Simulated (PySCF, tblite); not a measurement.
# C33H88Si11: NMR shifts

Wanted: NMR shifts for C33H88Si11 (`C[Si]1(C)C[Si](C)(C)C[Si](C)(C)C[Si](C)(C)C[Si](C)(C)C[Si](C)(C)C[Si](C)(C)C[Si](C)(C)C[Si](C)(C)C[Si](C)(C)C[Si](C)(C)C1`).

Computed with tblite 0.8.0 and PySCF 2.14.0 and routines of our own; the level stands in each step. Atoms count from 0.

## 1. The system as given

132 atoms, charge 0, multiplicity 1; geometry from: force field, distance geometry or constructed start.

## 2. Geometry optimisation with GFN2-xTB

What the job is given:

```
{"job": {"kind": "relax", "xc": "GFN2-xTB", "basis": "xTB"}, "charge": 0, "multiplicity": 1}
C     -6.096300     1.028300     0.223600
Si    -5.259000     1.548900    -1.363900
C     -6.472200     2.658300    -2.306300
C     -4.934900     0.088900    -2.524200
Si    -4.330800    -1.493300    -1.651500
C     -5.799900    -2.298900    -0.792200
C     -3.808700    -2.641300    -3.067500
C     -2.925900    -1.134100    -0.476100
Si    -2.027900    -2.671000     0.206100
C     -1.136300    -2.030800     1.751300
C     -3.222300    -3.997700     0.770100
C     -0.844900    -3.268300    -1.104000
Si     0.355100    -4.632800    -0.585200
C     -0.572000    -6.179500    -0.072900
C      1.278300    -5.041700    -2.193800
C      1.490500    -4.043700     0.775700
Si     3.102600    -4.981200     0.971500
C      2.805200    -6.860500     0.996300
C      3.760700    -4.571400     2.703900
C      4.377900    -4.640100    -0.353400
Si     5.243300    -2.955700    -0.241500
C      6.248200    -2.826300    -1.844600
C      6.469300    -2.990600     1.194700
C      4.011200    -1.572300    -0.086300
Si     4.691100     0.165900    -0.331100
C      6.329800     0.431900     0.565800
C      4.962000     0.555100    -2.145200
C      3.494300     1.389100     0.487300
Si     1.926600     1.731000    -0.461300
C      2.239700     2.859500    -1.929100
C      1.123200     0.162900    -1.136300
C      0.606300     2.495800     0.672800
Si     1.144700     4.033000     1.585700
C      2.199200     3.491800     3.096800
C      2.201900     5.220100     0.599800
C     -0.347200     4.896100     2.362300
Si    -1.434100     5.877400     1.199200
C     -0.471100     7.337500     0.448800
C     -2.758100     6.710600     2.278800
C     -2.193000     4.932800    -0.211200
Si    -3.606400     3.752800     0.251000
C     -3.317100     2.835200     1.861700
C     -5.173000     4.778200     0.345300
C     -3.643500     2.483100    -1.155500
H     -5.441000     0.456900     0.878000
H     -6.981100     0.416100     0.003000
H     -6.450600     1.895200     0.792800
H     -6.005700     3.048600    -3.213200
H     -6.798200     3.503500    -1.691600
H     -7.360300     2.083700    -2.588800
H     -4.195300     0.381000    -3.263600
H     -5.852200    -0.152300    -3.055700
H     -6.719500    -2.109900    -1.347000
H     -5.924100    -1.912200     0.221800
H     -5.663900    -3.382600    -0.724700
H     -2.891400    -2.277900    -3.535100
H     -4.587400    -2.686800    -3.827300
H     -3.642800    -3.653000    -2.700200
H     -3.302700    -0.568100     0.383200
H     -2.179900    -0.511700    -0.975800
H     -1.821400    -1.425000     2.355200
H     -0.783200    -2.859300     2.369100
H     -0.277400    -1.406000     1.475800
H     -2.723900    -4.704500     1.438600
H     -4.046500    -3.556200     1.334200
H     -3.630700    -4.554400    -0.073900
H     -0.250400    -2.416500    -1.470400
H     -1.403800    -3.646000    -1.955200
H     -1.458000    -6.335000    -0.707900
H      0.055600    -7.069400    -0.157300
H     -0.902500    -6.112900     0.973700
H      1.876600    -4.195200    -2.519100
H      1.935300    -5.915000    -2.061400
H      0.561800    -5.277700    -2.982900
H      0.961700    -4.128800     1.716500
H      1.708700    -2.983700     0.626500
H      2.004000    -7.108300     1.700400
H      3.718200    -7.370600     1.320400
H      2.536800    -7.230200     0.001000
H      3.823600    -3.496800     2.850600
H      4.748600    -5.016500     2.851300
H      3.081100    -4.979400     3.463300
H      3.922900    -4.722700    -1.341200
H      5.146200    -5.415600    -0.309000
H      5.576000    -2.682700    -2.700700
H      6.822800    -3.738200    -1.998700
H      6.952600    -1.993100    -1.799200
H      7.298500    -2.313900     1.005100
H      6.878600    -3.997300     1.314900
H      5.988400    -2.697600     2.122800
H      3.565800    -1.603000     0.913800
H      3.218800    -1.740100    -0.814300
H      6.593200     1.499100     0.550000
H      7.148600    -0.118200     0.072200
H      6.264900     0.113400     1.606200
H      5.134700     1.623800    -2.286700
H      5.832500     0.025300    -2.534300
H      4.098200     0.259200    -2.750000
H      3.249100     0.993200     1.479300
H      4.038900     2.325400     0.638300
H      2.994100     3.615200    -1.701300
H      1.311600     3.361100    -2.227900
H      2.599800     2.283300    -2.788600
H      0.117700     0.392700    -1.515000
H      1.705600    -0.264500    -1.948000
H      1.028700    -0.582500    -0.344200
H      0.297900     1.733300     1.400400
H     -0.267300     2.701000     0.048800
H      2.352400     4.349500     3.757800
H      3.178500     3.125300     2.778500
H      1.681800     2.706500     3.642500
H      1.772100     5.419000    -0.384700
H      3.202400     4.812100     0.450200
H      2.299000     6.170900     1.132900
H      0.027900     5.580000     3.133100
H     -0.942000     4.140800     2.891300
H      0.142300     7.004800    -0.388200
H     -1.171100     8.088500     0.084700
H      0.167600     7.797800     1.205700
H     -3.439600     7.300600     1.653400
H     -2.282600     7.391800     2.989800
H     -3.335200     5.975500     2.843100
H     -1.412800     4.362900    -0.744200
H     -2.589500     5.645300    -0.940500
H     -2.379500     2.282600     1.834500
H     -4.124600     2.131700     2.047700
H     -3.300000     3.528100     2.711600
H     -5.373200     5.272700    -0.605700
H     -6.043500     4.162600     0.600600
H     -5.097600     5.544600     1.117900
H     -3.432600     3.005700    -2.096800
H     -2.820800     1.780100    -0.985100
```

Command:

```bash
OMP_NUM_THREADS=8 python large_run.py task.json out
```

One launch serves the whole session: the jobs run in the order shown.

The program printed:

```text
step      E/eV     max force
  0   -3655.96546    1.015
  1   -3656.21542    0.382
  2   -3656.27326    0.184
  3   -3656.31982    0.205
  4   -3656.39164    0.336
  5   -3656.45869    0.340
  6   -3656.50874    0.221
  7   -3656.53509    0.163
  8   -3656.55236    0.199
  9   -3656.56890    0.223
 10   -3656.58795    0.181
 11   -3656.60764    0.185
 12   -3656.62830    0.178
 13   -3656.65194    0.226
 14   -3656.67688    0.234
 15   -3656.69550    0.128
 16   -3656.70450    0.078
 17   -3656.70716    0.056
 18   -3656.71185    0.052
 19   -3656.71264    0.048
 20   -3656.71466    0.040
 21   -3656.71648    0.051
 22   -3656.71953    0.060
 23   -3656.72249    0.067
 24   -3656.72572    0.061
 25   -3656.72919    0.058
 26   -3656.73312    0.068
 27   -3656.73661    0.071
 28   -3656.73924    0.054
 29   -3656.74166    0.050
 30   -3656.74477    0.067
 31   -3656.74867    0.081
 32   -3656.75228    0.086
 33   -3656.75449    0.055
 34   -3656.75560    0.035
 35   -3656.75643    0.043
 36   -3656.75738    0.044
 37   -3656.75863    0.054
 38   -3656.76039    0.066
 39   -3656.76261    0.074
 40   -3656.76465    0.066
 41   -3656.76585    0.040
 42   -3656.76639    0.023
 43   -3656.76675    0.022
 44   -3656.76716    0.027
 45   -3656.76761    0.030
 46   -3656.76803    0.024
 47   -3656.76842    0.023
 48   -3656.76878    0.025
 49   -3656.76911    0.028
 50   -3656.76940    0.019
```

Run time: 8.4 s. Hardware: 8 threads of Arm Neoverse V2, shared host; peak memory 0.21 GiB.

Step by step:

```tsv
step	energy from step 0 (eV)	largest force (eV/Å)
0	0.0000	1.0146
1	-0.2500	0.3811
2	-0.3078	0.1843
3	-0.3544	0.2056
4	-0.4262	0.3358
5	-0.4932	0.3406
6	-0.5433	0.2210
7	-0.5696	0.1625
8	-0.5869	0.1991
11	-0.6422	0.1844
14	-0.7114	0.2344
18	-0.7464	0.0520
21	-0.7510	0.0511
25	-0.7637	0.0586
28	-0.7738	0.0544
32	-0.7868	0.0863
35	-0.7910	0.0430
39	-0.7972	0.0746
42	-0.8009	0.0228
46	-0.8026	0.0241
47	-0.8030	0.0229
48	-0.8033	0.0246
49	-0.8037	0.0286
50	-0.8039	0.0195
```

Close pairs (by a distance rule), those that changed most:

```tsv
bond	before (Å)	after (Å)	change (Å)
Si36–C39	1.859	1.910	+0.051
Si20–C23	1.859	1.909	+0.050
C31–Si32	1.867	1.913	+0.046
Si8–C11	1.863	1.909	+0.045
C27–Si28	1.864	1.909	+0.045
Si4–C7	1.867	1.909	+0.042
C35–Si36	1.870	1.911	+0.041
Si16–C19	1.870	1.911	+0.041
```

The end geometry stands in the next job.

[end of part 1 of 2]
